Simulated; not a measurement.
# NaWN2: a trial structure relaxed, part 3 of 4

Aim: relax a trial structure of NaWN2 and see where it ends.

DFT PBE, scalar-relativistic, plane waves, PAW. The steps go on from the part before.

### 4 Relaxation on the finer mesh

The end of the coarse run is made exact in the group found at a tolerance of 0.06 Å and reduced to its primitive cell.

input.yaml reads:

```yaml
crystal:
  lattice:
    - [3.9572474949, 0.0, 0.0]
    - [0.0, 3.9572474949, 0.0]
    - [0.0, 0.0, 3.1932217705]
  atoms:
    - { symbol: Na, position: [0.5, 0.5, 0.5] }
    - { symbol: W, position: [0.0, 0.0, 0.0] }
    - { symbol: "N", position: [0.5, 0.0, 0.0] }
    - { symbol: "N", position: [0.0, 0.5, 0.0] }
basis:
  ecutwfc: 420
kpoints:
  mp_grid: { grid: [12, 12, 14] }
hamiltonian:
  xc: pbe
scf:
  occupations: { method: gaussian, width: 0.1 }
output:
  forces: true
  stress: true
  eigenvalues: true
relax:
  adjacent_minimum: "off"
  f_tol: 0.01
  max_steps: 80
  cell: { stress_tol: 0.05 }
```

On the command line:

```bash
$ dft run input.yaml --threads 1 --pin off --max-ram 2048MiB --backend cpu --events-out ev --progress --plain --runs-dir out
```

Standard output:

```text
Warning: RAYON_NUM_THREADS=1 ignored (pool sized by the plan → 1); use --threads N
Engine: dft, x86_64-unknown-linux-gnu
Pseudopotentials: kind: paw
Pseudopotential: Na, paw, valence charge 9, recommended cutoff 420 eV (normal), Na.paw
Pseudopotential: W, paw, valence charge 14, recommended cutoff 420 eV (normal), W.paw
Pseudopotential: N, paw, valence charge 5, recommended cutoff 420 eV (normal), N.paw
Functional definition: PBE
  parameter kappa = 0.804
  parameter beta = 0.06672455060314922
  exchange = pbe_x(kappa = kappa, mu = beta*pi^2/3)
  correlation = pbe_c(beta = beta)
Crystal: 4 atoms, lattice volume = 50.005 Å³
Basis set: ecut = 420 eV, 1011 PW (Γ), exchange–correlation on 54×54×48 points (8 copies of the dense FFT grid, shifted against one another)
Bands: 21, of which v1, the nominal top of the filled ones, is band 17 counted from 1 (16 counted from 0)
Symmetry: 16 space group operations
Space group: P4/mmm (ITA 123), of the structure as read, at distance tolerance 3.7e-5 Å
k-points: 224 of 2016
Non-local potential: Na, projectors of the file, l = 0: 3, l = 1: 2, l = 2: 1
Non-local potential: W, projectors of the file, l = 0: 3, l = 1: 2, l = 2: 2, l = 3: 1
Non-local potential: N, projectors of the file, l = 0: 2, l = 1: 2, l = 2: 1
PAW form: soft (Blöchl's): semilocal exchange-correlation on the pseudo side does not see the compensation charge
PAW one-centre angular grid: Na, 110 points (default); XC on 64 Gauss nodes
PAW one-centre angular grid: W, 590 points (default); XC on 64 Gauss nodes
PAW one-centre angular grid: N, 110 points (default); XC on 64 Gauss nodes
Initial density: superposition of atomic densities (neutral atoms: chi_scale 0, normalization atom), corrected by the library's trained network
Initial wavefunctions: pseudopotential atomic-orbital guess
Functional: x = pbe(κ = 0.804, μ = 0.2195149727645171), c = pbe(β = 0.06672455060314922)
SCF iter   1: F=—  HF=-12639.384147 eV  |F-HF|=—  |Δ(HF+E_count)|=         —  Δρ=2.60e-2  dr2=2.70e-1  ethr=1.77e-3  ⟨swp⟩=5.0  Hψ=21470  notcnv=0
preconditioner: auto → Kerker (q_TF=auto, 2.546 Å⁻¹)  [metal: Δε(μ)=0.011 eV  Ē_g=13.323 eV  σ=0.100 eV  W_gap=0.06  n_scr=18 (ndim 8)  ℏωp=25.2 eV  f_vac=0.000  D(μ)=1.62/eV (n_scr^D=10)]
SCF iter   2: F=—  HF=-12639.351310 eV  |F-HF|=—  |Δ(HF+E_count)|=   3.28e-2  Δρ=1.22e-2  dr2=6.59e-2  ethr=8.20e-4  ⟨swp⟩=1.0  Hψ=6499  notcnv=0  defer=1
SCF iter   3: F=—  HF=-12639.340105 eV  |F-HF|=—  |Δ(HF+E_count)|=   1.12e-2  Δρ=1.89e-3  dr2=1.47e-3  ethr=2.00e-4  ⟨swp⟩=1.0  Hψ=4660  notcnv=0  defer=1
SCF iter   4: F=—  HF=-12639.339928 eV  |F-HF|=—  |Δ(HF+E_count)|=   1.77e-4  Δρ=9.19e-4  dr2=7.34e-4  ethr=4.45e-6  ⟨swp⟩=2.0  Hψ=6426  notcnv=0  defer=1
SCF iter   5: F=—  HF=-12639.339824 eV  |F-HF|=—  |Δ(HF+E_count)|=   1.04e-4  Δρ=2.13e-4  dr2=5.19e-5  ethr=2.23e-6  ⟨swp⟩=1.0  Hψ=4658  notcnv=0  defer=1
SCF iter   6: F=—  HF=-12639.339676 eV  |F-HF|=—  |Δ(HF+E_count)|=   1.48e-4  Δρ=6.52e-5  dr2=2.98e-6  ethr=1.57e-7  ⟨swp⟩=2.0  Hψ=6229  notcnv=0  defer=1
SCF iter   7: F=—  HF=-12639.339676 eV  |F-HF|=—  |Δ(HF+E_count)|=   8.27e-8  Δρ=3.18e-5  dr2=2.68e-7  ethr=9.02e-9  ⟨swp⟩=2.0  Hψ=7869  notcnv=0  defer=1
SCF iter   8: F=-12639.339676 eV  HF=-12639.339676 eV  |F-HF|=2.35e-10  |Δ(HF+E_count)|=   3.66e-8  Δρ=8.27e-6  dr2=2.51e-8  ethr=3.03e-10  ⟨swp⟩=5.5  Hψ=17798  notcnv=0
the search or the solves at the SCF's close seem to have found levels that the self-consistency loop had missed (the run counts 2). By its estimate they hold under 1e-12 electrons; where the run keeps them, the occupations were computed again with them
SCF 1 converged in 8 iterations: F = -12639.339676 eV  dr2 = 2.51e-8
relax step   1: F+E_penalty+E_count = -12639.33967617 eV  Δ(F+E_penalty+E_count) = +0.000e0 eV  max|allowed force component| = 6.212e-30 eV/Å  Δτ_max = 0.0000 Å  P = +0.390 GPa  Ω = 50.005 Å³  (8 SCF iters, dr2 threshold 1.00e-7 eV, accepted)
Crystal: 4 atoms, lattice volume = 50.969 Å³
Basis set: ecut = 420 eV, 1027 PW (Γ), exchange–correlation on 54×54×48 points (8 copies of the dense FFT grid, shifted against one another)
Initial density: handed on by an earlier stage of this run
Initial wavefunctions: those handed on with the density
iter 1 solved again at ethr=9.35e-6 eV; its pass at ethr=3.10e-3 eV (dr2=3.09e-3 eV) is discarded
SCF iter   1: F=—  HF=-12639.343330 eV  |F-HF|=—  |Δ(HF+E_count)|=         —  Δρ=2.28e-3  dr2=3.12e-3  ethr=9.35e-6  ⟨swp⟩=1.9  Hψ=27695  notcnv=0
preconditioner: auto → Kerker (q_TF=auto, 2.538 Å⁻¹)  [metal: Δε(μ)=0.004 eV  Ē_g=13.369 eV  σ=0.100 eV  W_gap=0.02  n_scr=18 (ndim 8)  ℏωp=24.9 eV  f_vac=0.000  D(μ)=2.15/eV (n_scr^D=18)]
SCF iter   2: F=—  HF=-12639.343187 eV  |F-HF|=—  |Δ(HF+E_count)|=   1.44e-4  Δρ=1.17e-3  dr2=8.35e-4  ethr=9.35e-6  ⟨swp⟩=1.0  Hψ=4704  notcnv=0
SCF iter   3: F=—  HF=-12639.343156 eV  |F-HF|=—  |Δ(HF+E_count)|=   3.09e-5  Δρ=2.07e-4  dr2=2.34e-5  ethr=2.53e-6  ⟨swp⟩=1.0  Hψ=4704  notcnv=0
SCF iter   4: F=—  HF=-12639.343027 eV  |F-HF|=—  |Δ(HF+E_count)|=   1.29e-4  Δρ=6.99e-5  dr2=2.67e-6  ethr=7.09e-8  ⟨swp⟩=2.0  Hψ=7555  notcnv=0
SCF iter   5: F=—  HF=-12639.343027 eV  |F-HF|=—  |Δ(HF+E_count)|=   9.60e-8  Δρ=2.86e-5  dr2=6.10e-7  ethr=8.10e-9  ⟨swp⟩=2.0  Hψ=6841  notcnv=0
SCF iter   6: F=-12639.343027 eV  HF=-12639.343027 eV  |F-HF|=3.45e-9  |Δ(HF+E_count)|=   7.49e-8  Δρ=6.96e-6  dr2=2.82e-8  ethr=1.21e-9  ⟨swp⟩=4.6  Hψ=15838  notcnv=0
SCF 2 converged in 6 iterations: F = -12639.343027 eV  dr2 = 2.82e-8
relax step   2: F+E_penalty+E_count = -12639.34302712 eV  Δ(F+E_penalty+E_count) = -3.351e-3 eV  max|allowed force component| = 7.731e-29 eV/Å  Δτ_max = 0.0000 Å  P = -0.104 GPa  Ω = 50.969 Å³  energy of the carried Pulay correction = -2.132e-3 eV  (6 SCF iters, dr2 threshold 4.00e-7 eV, accepted)
Crystal: 4 atoms, lattice volume = 50.738 Å³
iter 1 solved again at ethr=8.32e-7 eV; its pass at ethr=3.10e-3 eV (dr2=2.75e-4 eV) is discarded
SCF iter   1: F=—  HF=-12639.344408 eV  |F-HF|=—  |Δ(HF+E_count)|=         —  Δρ=5.43e-4  dr2=1.76e-4  ethr=8.32e-7  ⟨swp⟩=2.3  Hψ=25327  notcnv=0
preconditioner: auto → Kerker (q_TF=auto, 2.540 Å⁻¹)  [metal: Δε(μ)=0.003 eV  Ē_g=13.397 eV  σ=0.100 eV  W_gap=0.02  n_scr=18 (ndim 8)  ℏωp=25.0 eV  f_vac=0.000  D(μ)=2.21/eV (n_scr^D=18)]
SCF iter   2: F=—  HF=-12639.344271 eV  |F-HF|=—  |Δ(HF+E_count)|=   1.37e-4  Δρ=2.80e-4  dr2=4.59e-5  ethr=5.33e-7  ⟨swp⟩=1.0  Hψ=4712  notcnv=0
SCF iter   3: F=—  HF=-12639.344269 eV  |F-HF|=—  |Δ(HF+E_count)|=   1.80e-6  Δρ=5.89e-5  dr2=1.83e-6  ethr=1.39e-7  ⟨swp⟩=1.0  Hψ=4710  notcnv=0
iter 4 did not close the SCF: its close was put off for the readings that it lacked (scf_convergence_deferred on its scf_iter line)
SCF iter   4: F=-12639.344269 eV  HF=-12639.344269 eV  |F-HF|=2.79e-8  |Δ(HF+E_count)|=   2.94e-7  Δρ=1.83e-5  dr2=1.80e-7  ethr=5.55e-9  ⟨swp⟩=2.0  Hψ=6688  notcnv=0
iter 5 did not close the SCF: its close was put off for the readings that it lacked (scf_convergence_deferred on its scf_iter line)
SCF iter   5: F=-12639.344269 eV  HF=-12639.344269 eV  |F-HF|=8.81e-9  |Δ(HF+E_count)|=   8.15e-9  Δρ=7.86e-6  dr2=4.27e-8  ethr=5.46e-10  ⟨swp⟩=2.3  Hψ=7695  notcnv=0
SCF iter   6: F=-12639.344269 eV  HF=-12639.344269 eV  |F-HF|=5.97e-10  |Δ(HF+E_count)|=   4.28e-9  Δρ=2.27e-6  dr2=4.27e-9  ethr=1.29e-10  ⟨swp⟩=1.7  Hψ=13346  notcnv=0
SCF 3 converged in 6 iterations: F = -12639.344269 eV  dr2 = 4.27e-9
relax step   3: F+E_penalty+E_count = -12639.34426872 eV  Δ(F+E_penalty+E_count) = -1.242e-3 eV  max|allowed force component| = 9.387e-29 eV/Å  Δτ_max = 0.0000 Å  P = -0.017 GPa  Ω = 50.738 Å³  energy of the carried Pulay correction = -1.624e-3 eV  (6 SCF iters, dr2 threshold 4.00e-7 eV, accepted)
Crystal: 4 atoms, lattice volume = 50.713 Å³
iter 1 solved again at ethr=1.69e-8 eV; its pass at ethr=3.10e-3 eV (dr2=5.56e-6 eV) is discarded
SCF iter   1: F=—  HF=-12639.344456 eV  |F-HF|=—  |Δ(HF+E_count)|=         —  Δρ=8.12e-5  dr2=4.58e-6  ethr=1.69e-8  ⟨swp⟩=2.0  Hψ=24541  notcnv=0
preconditioner: auto → Kerker (q_TF=auto, 2.540 Å⁻¹)  [metal: Δε(μ)=0.004 eV  Ē_g=13.395 eV  σ=0.100 eV  W_gap=0.02  n_scr=18 (ndim 8)  ℏωp=25.0 eV  f_vac=0.000  D(μ)=2.20/eV (n_scr^D=18)]
SCF iter   2: F=—  HF=-12639.344325 eV  |F-HF|=—  |Δ(HF+E_count)|=   1.30e-4  Δρ=4.20e-5  dr2=1.32e-6  ethr=1.39e-8  ⟨swp⟩=2.0  Hψ=7555  notcnv=0
SCF iter   3: F=—  HF=-12639.344325 eV  |F-HF|=—  |Δ(HF+E_count)|=   1.27e-7  Δρ=8.08e-6  dr2=1.29e-8  ethr=3.99e-9  ⟨swp⟩=1.7  Hψ=4925  notcnv=0
iter 4 did not close the SCF: its close was put off for the readings that it lacked (scf_convergence_deferred on its scf_iter line)
SCF iter   4: F=-12639.344325 eV  HF=-12639.344325 eV  |F-HF|=5.98e-10  |Δ(HF+E_count)|=   1.87e-9  Δρ=2.59e-6  dr2=3.58e-9  ethr=3.91e-11  ⟨swp⟩=2.0  Hψ=7123  notcnv=0
iter 5 did not close the SCF: its close was put off for the readings that it lacked (scf_convergence_deferred on its scf_iter line)
SCF iter   5: F=-12639.344325 eV  HF=-12639.344325 eV  |F-HF|=6.37e-11  |Δ(HF+E_count)|=  5.13e-10  Δρ=6.87e-7  dr2=3.52e-10  ethr=1.08e-11  ⟨swp⟩=2.4  Hψ=7285  notcnv=0
SCF iter   6: F=-12639.344325 eV  HF=-12639.344325 eV  |F-HF|=2.18e-11  |Δ(HF+E_count)|=  2.55e-11  Δρ=3.60e-7  dr2=8.25e-11  ethr=1.07e-12  ⟨swp⟩=1.9  Hψ=13746  notcnv=0
SCF 4 converged in 6 iterations: F = -12639.344325 eV  dr2 = 8.25e-11
relax step   4: F+E_penalty+E_count = -12639.34432536 eV  Δ(F+E_penalty+E_count) = -5.665e-5 eV  max|allowed force component| = 1.775e-29 eV/Å  Δτ_max = 0.0000 Å  P = +0.027 GPa  Ω = 50.713 Å³  energy of the carried Pulay correction = -1.570e-3 eV  (6 SCF iters, dr2 threshold 6.87e-9 eV, accepted)
Initial wavefunctions: pseudopotential atomic-orbital guess (no wavefunctions were taken with the density)
iter 1 solved again at ethr=2.30e-8 eV; its pass at ethr=3.10e-3 eV (dr2=7.59e-6 eV) is discarded
SCF iter   1: F=—  HF=-12639.346001 eV  |F-HF|=—  |Δ(HF+E_count)|=         —  Δρ=2.61e-4  dr2=1.37e-6  ethr=2.30e-8  ⟨swp⟩=3.2  Hψ=34608  notcnv=0
preconditioner: auto → Kerker (q_TF=auto, 2.540 Å⁻¹)  [metal: Δε(μ)=0.004 eV  Ē_g=13.394 eV  σ=0.100 eV  W_gap=0.03  n_scr=18 (ndim 8)  ℏωp=25.0 eV  f_vac=0.000  D(μ)=2.20/eV (n_scr^D=18)]
SCF iter   2: F=—  HF=-12639.346098 eV  |F-HF|=—  |Δ(HF+E_count)|=   9.62e-5  Δρ=1.33e-4  dr2=3.40e-7  ethr=4.15e-9  ⟨swp⟩=2.0  Hψ=7962  notcnv=0
SCF iter   3: F=—  HF=-12639.346174 eV  |F-HF|=—  |Δ(HF+E_count)|=   7.60e-5  Δρ=9.00e-6  dr2=1.18e-8  ethr=1.03e-9  ⟨swp⟩=2.0  Hψ=7037  notcnv=0
SCF iter   4: F=—  HF=-12639.346174 eV  |F-HF|=—  |Δ(HF+E_count)|=   1.69e-7  Δρ=2.74e-6  dr2=1.45e-9  ethr=3.58e-11  ⟨swp⟩=2.4  Hψ=6371  notcnv=0
SCF iter   5: F=—  HF=-12639.346174 eV  |F-HF|=—  |Δ(HF+E_count)|=   1.46e-8  Δρ=5.88e-7  dr2=2.14e-10  ethr=4.40e-12  ⟨swp⟩=2.0  Hψ=6087  notcnv=0
SCF iter   6: F=-12639.346174 eV  HF=-12639.346174 eV  |F-HF|=1.64e-11  |Δ(HF+E_count)|=  4.57e-10  Δρ=1.81e-7  dr2=2.84e-11  ethr=1.00e-12  ⟨swp⟩=4.7  Hψ=15373  notcnv=0
SCF 5 converged in 6 iterations: F = -12639.346174 eV  dr2 = 2.84e-11
relax step   5: F+E_penalty+E_count = -12639.34617381 eV  Δ(F+E_penalty+E_count) = -1.848e-3 eV  max|allowed force component| = 7.889e-30 eV/Å  Δτ_max = 0.0000 Å  P = +0.079 GPa  Ω = 50.713 Å³  stress off target by 1.14e-1 GPa  SCF on the basis re-selected at this cell (its energy is not comparable with the rows above)  (6 SCF iters)
basis re-selected at this cell: Δ(F+E_penalty+E_count) = -1.848e-3 eV, ΔP = +0.053 GPa vs the last step (what re-selecting the basis moved, of the pressure what is left beyond the Pulay correction that the steps carried, after the strain that the cell walked since its last selection, with what the two solves' SCF thresholds leave and, on support functions, any second-order correction that the steps lacked; it is no measure of the basis error at this ecutwfc). This SCF's stress stands 1.14e-1 GPa from its target on what of the cell is left free (relax.cell.stress_tol is 5.00e-2 GPa) and its largest allowed force component is 7.89e-30 eV/Å (relax.f_tol is 1.00e-2 eV/Å): not within both, so this SCF does not close the relaxation
Crystal: 4 atoms, lattice volume = 50.761 Å³
iter 1 solved again at ethr=6.75e-8 eV; its pass at ethr=3.10e-3 eV (dr2=2.23e-5 eV) is discarded
SCF iter   1: F=—  HF=-12639.346217 eV  |F-HF|=—  |Δ(HF+E_count)|=         —  Δρ=1.62e-4  dr2=1.87e-5  ethr=6.75e-8  ⟨swp⟩=2.0  Hψ=24545  notcnv=0
preconditioner: auto → Kerker (q_TF=auto, 2.539 Å⁻¹)  [metal: Δε(μ)=0.005 eV  Ē_g=13.390 eV  σ=0.100 eV  W_gap=0.03  n_scr=18 (ndim 8)  ℏωp=25.0 eV  f_vac=0.000  D(μ)=2.20/eV (n_scr^D=18)]
SCF iter   2: F=—  HF=-12639.346086 eV  |F-HF|=—  |Δ(HF+E_count)|=   1.31e-4  Δρ=7.54e-5  dr2=4.12e-6  ethr=5.66e-8  ⟨swp⟩=2.0  Hψ=5811  notcnv=0
SCF iter   3: F=—  HF=-12639.346086 eV  |F-HF|=—  |Δ(HF+E_count)|=   3.94e-7  Δρ=1.41e-5  dr2=8.30e-8  ethr=1.25e-8  ⟨swp⟩=1.6  Hψ=4852  notcnv=0
iter 4 did not close the SCF: its close was put off for the readings that it lacked (scf_convergence_deferred on its scf_iter line)
SCF iter   4: F=-12639.346086 eV  HF=-12639.346086 eV  |F-HF|=6.18e-11  |Δ(HF+E_count)|=   4.59e-9  Δρ=3.14e-6  dr2=4.04e-9  ethr=2.51e-10  ⟨swp⟩=2.5  Hψ=7463  notcnv=0
iter 5 did not close the SCF: its close was put off for the readings that it lacked (scf_convergence_deferred on its scf_iter line)
SCF iter   5: F=-12639.346086 eV  HF=-12639.346086 eV  |F-HF|=5.82e-11  |Δ(HF+E_count)|=  7.51e-10  Δρ=1.17e-6  dr2=8.36e-10  ethr=1.22e-11  ⟨swp⟩=2.1  Hψ=7550  notcnv=0
SCF iter   6: F=-12639.346086 eV  HF=-12639.346086 eV  |F-HF|=2.00e-11  |Δ(HF+E_count)|=  2.86e-10  Δρ=4.66e-7  dr2=1.36e-10  ethr=2.53e-12  ⟨swp⟩=1.8  Hψ=14384  notcnv=0
SCF 6 converged in 6 iterations: F = -12639.346086 eV  dr2 = 1.36e-10
relax step   6: F+E_penalty+E_count = -12639.34608561 eV  Δ(F+E_penalty+E_count) = +8.820e-5 eV  max|allowed force component| = 4.930e-30 eV/Å  Δτ_max = 0.0000 Å  P = +0.002 GPa  Ω = 50.761 Å³  energy of the carried Pulay correction = -1.049e-4 eV  (6 SCF iters, dr2 threshold 3.25e-8 eV, accepted)
iter 1 solved again at ethr=2.58e-8 eV; its pass at ethr=3.10e-3 eV (dr2=8.51e-6 eV) is discarded
SCF iter   1: F=—  HF=-12639.346329 eV  |F-HF|=—  |Δ(HF+E_count)|=         —  Δρ=1.26e-5  dr2=1.75e-8  ethr=2.58e-8  ⟨swp⟩=3.2  Hψ=34068  notcnv=0
preconditioner: auto → Kerker (q_TF=auto, 2.539 Å⁻¹)  [metal: Δε(μ)=0.006 eV  Ē_g=13.391 eV  σ=0.100 eV  W_gap=0.03  n_scr=18 (ndim 8)  ℏωp=25.0 eV  f_vac=0.000  D(μ)=2.20/eV (n_scr^D=18)]
SCF iter   2: F=—  HF=-12639.346199 eV  |F-HF|=—  |Δ(HF+E_count)|=   1.29e-4  Δρ=5.93e-6  dr2=5.51e-9  ethr=5.31e-11  ⟨swp⟩=3.1  Hψ=10443  notcnv=0
SCF iter   3: F=—  HF=-12639.346199 eV  |F-HF|=—  |Δ(HF+E_count)|=   2.43e-9  Δρ=4.05e-6  dr2=2.36e-9  ethr=1.67e-11  ⟨swp⟩=1.0  Hψ=4704  notcnv=0
iter 4 did not close the SCF: its close was put off for the readings that it lacked (scf_convergence_deferred on its scf_iter line)
SCF iter   4: F=-12639.346199 eV  HF=-12639.346199 eV  |F-HF|=7.28e-12  |Δ(HF+E_count)|=   2.49e-9  Δρ=2.49e-7  dr2=1.99e-11  ethr=7.15e-12  ⟨swp⟩=2.4  Hψ=6971  notcnv=0
iter 5 did not close the SCF: its close was put off for the readings that it lacked (scf_convergence_deferred on its scf_iter line)
SCF iter   5: F=-12639.346199 eV  HF=-12639.346199 eV  |F-HF|=7.28e-12  |Δ(HF+E_count)|=  3.64e-12  Δρ=8.33e-8  dr2=3.82e-12  ethr=1.00e-12  ⟨swp⟩=1.0  Hψ=4704  notcnv=0
iter 6 did not close the SCF: its close was put off for the readings that it lacked (scf_convergence_deferred on its scf_iter line)
SCF iter   6: F=-12639.346199 eV  HF=-12639.346199 eV  |F-HF|=0.00e0  |Δ(HF+E_count)|=  3.64e-12  Δρ=5.72e-8  dr2=1.14e-12  ethr=1.00e-12  ⟨swp⟩=1.0  Hψ=4704  notcnv=0
iter 7 did not close the SCF: its close was put off for the readings that it lacked (scf_convergence_deferred on its scf_iter line)
SCF iter   7: F=-12639.346199 eV  HF=-12639.346199 eV  |F-HF|=3.64e-12  |Δ(HF+E_count)|=  3.64e-12  Δρ=3.41e-8  dr2=2.46e-13  ethr=1.00e-12  ⟨swp⟩=1.0  Hψ=4704  notcnv=0
SCF iter   8: F=-12639.346199 eV  HF=-12639.346199 eV  |F-HF|=1.82e-12  |Δ(HF+E_count)|=    0.00e0  Δρ=1.59e-8  dr2=4.53e-14  ethr=1.00e-12  ⟨swp⟩=1.8  Hψ=11094  notcnv=0
SCF 7 converged in 8 iterations: F = -12639.346199 eV  dr2 = 4.53e-14
relax step   7: F+E_penalty+E_count = -12639.34619923 eV  Δ(F+E_penalty+E_count) = -1.136e-4 eV  max|allowed force component| = 4.733e-30 eV/Å  Δτ_max = 0.0000 Å  P = +0.003 GPa  Ω = 50.761 Å³  stress off target by 7.17e-3 GPa  SCF on the basis re-selected at this cell (its energy is not comparable with the rows above)  (8 SCF iters)
basis re-selected at this cell: Δ(F+E_penalty+E_count) = -1.136e-4 eV, ΔP = +0.001 GPa vs the last step (what re-selecting the basis moved, of the pressure what is left beyond the Pulay correction that the steps carried, after the strain that the cell walked since its last selection, with what the two solves' SCF thresholds leave and, on support functions, any second-order correction that the steps lacked; it is no measure of the basis error at this ecutwfc). This SCF's stress stands 7.17e-3 GPa from its target on what of the cell is left free (relax.cell.stress_tol is 5.00e-2 GPa) and its largest allowed force component is 4.73e-30 eV/Å (relax.f_tol is 1.00e-2 eV/Å): within both
SCF converged after 8 iterations
Free energy (F): -12639.346199 eV
Harris-Foulkes:  -12639.346199 eV  (|F-HF|=1.82e-12)
Internal energy: -12639.335199 eV  (E = F + TS)
E sigma→0 (E₀):  -12639.340699 eV
Entropy (-TS):   -0.011001 eV (-2.750 meV/atom)
Fermi energy:    10.041310 eV
--- Per-component energies (eV) ---
  E_band       = -369.387412
  E_kinetic    = 825.059412
  E_local      = -2398.982357  (includes V_loc(G=0)·N_el)
  E_nonlocal   = 206.644406
  E_hartree    = 818.502725
  E_xc         = -423.752084
  E_vxc        = -438.342382  (∫ρ·V_xc dr)
  E_paw        = -9078.540156  (= ΣΔE_a)
  E_vpaw       = -200.771966  (= ΣTr[D̂ρ^β])
  E_aug_tail   = 0.000025  (compensation charges beyond the density's cutoff)
  E_ewald      = -2588.267170
  E_smearing   = -0.011001  (= −TS)
  E_closure    = -0.000000  (closes the sum)
  Σ components = -12639.346199   (vs F -12639.346199, Δ=0.00e0)
--- Forces (eV/Å), atoms counted from 1 ---
  atom   1  Na    -0.00000000     0.00000000     0.00000000
  atom   2  W      0.00000000     0.00000000     0.00000000
  atom   3  N      0.00000000     0.00000000     0.00000000
  atom   4  N      0.00000000     0.00000000     0.00000000
  max |Σ_I F_I| component: 7.94e-30 eV/Å
--- Stress (GPa, compression-positive) ---
        0.001026       0.000000       0.000000
        0.000000       0.001026       0.000000
        0.000000       0.000000       0.007171
  P = ⅓ Tr σ = 0.0031 GPa (0.031 kbar)
--- Band table (eV; the first three rows and the last of 224) ---
  k-point 0: bands = ["-64.0013", "-40.1780", "-28.2923", "-28.2923", "-28.0988", "-12.1182", "-12.1182", "-12.0707", "-4.7377", "-3.5381", "7.3898", "7.6223", "7.6223", "9.0364", "10.0271", "10.0271", "10.0809", "10.2256", "11.2987", "11.2987", "15.8264"]
  k-point 1: bands = ["-64.0011", "-40.1778", "-28.2916", "-28.2916", "-28.1063", "-12.1176", "-12.1176", "-12.0763", "-4.7141", "-3.5259", "7.3557", "7.6332", "7.6332", "9.1093", "9.9879", "10.0302", "10.0302", "10.2394", "11.1987", "11.1987", "15.8357"]
  k-point 2: bands = ["-64.0003", "-40.1771", "-28.2897", "-28.2897", "-28.1271", "-12.1158", "-12.1158", "-12.0919", "-4.6471", "-3.4914", "7.2097", "7.6657", "7.6657", "9.3979", "9.7377", "10.0387", "10.0387", "10.2785", "10.9320", "10.9320", "15.8597"]
  k-point 223: bands = ["-63.9956", "-40.1726", "-28.3074", "-28.3074", "-28.2423", "-12.1588", "-12.1226", "-12.1226", "-2.1412", "-2.1412", "4.2141", "4.3422", "4.8755", "5.6362", "5.6362", "11.0361", "13.2694", "14.1079", "14.1079", "14.2099", "15.3818"]
--- Relaxed structure (5 steps of the walk, 5 accepted, 2 SCFs on fresh bases) ---
  F+E_penalty+E_count = -12639.34619923 eV   max|allowed force component| = 4.733e-30 eV/Å   (the final SCF, on the basis selected at the relaxed cell)
  cell:  # Å, volume = 50.7612 Å³
    - [3.951576575675697, -2.3434367088718868e-35, 0.0]
    - [-2.3434367088718868e-35, 3.951576575675697, 0.0]
    - [0.0, 0.0, 3.250807817924891]
  atoms:
    - { symbol: Na, position: [0.5, 0.5, 0.5] }
    - { symbol: W, position: [3.1931319116753794e-36, -6.295513192214179e-37, 0.0] }
    - { symbol: N, position: [0.5, 3.5094653352842814e-38, 0.0] }
    - { symbol: N, position: [8.962045450025419e-37, 0.5, 0.0] }
```

Wall time 45 s (1 thread of Intel Xeon 6975P-C (Granite Rapids), shared host); peak memory 0.54 GiB.

The steps of the relaxation:

```csv
step,E - E(step 1) (eV/cell),largest force component (eV/Å),pressure (GPa),volume (Å³)
1,0.0000,0.0000,0.39,50.01
2,-0.0034,0.0000,-0.10,50.97
3,-0.0046,0.0000,-0.02,50.74
4,-0.0046,0.0000,0.03,50.71
5,-0.0065,0.0000,0.08,50.71
6,-0.0064,0.0000,0.00,50.76
7,-0.0065,0.0000,0.00,50.76
```

Step 1 is the start. Steps 5, 7 each repeat the geometry before them on a plane-wave basis chosen anew, so the energy can jump there without any move.

|  | before | after | change |
| --- | --- | --- | --- |
| a (Å) | 3.957 | 3.952 | -0.1 % |
| b (Å) | 3.957 | 3.952 | -0.1 % |
| c (Å) | 3.193 | 3.251 | +1.8 % |
| volume (Å³/atom) | 12.50 | 12.69 | +1.5 % |
| shortest distance (Å) | 1.979 | 1.976 | -0.1 % |
| space group (0.01 Å) | P4/mmm | P4/mmm | same |

The run keeps the 16 symmetry operations of the start, so it could not have lowered the symmetry.

(Continued in part 4 of 4.)
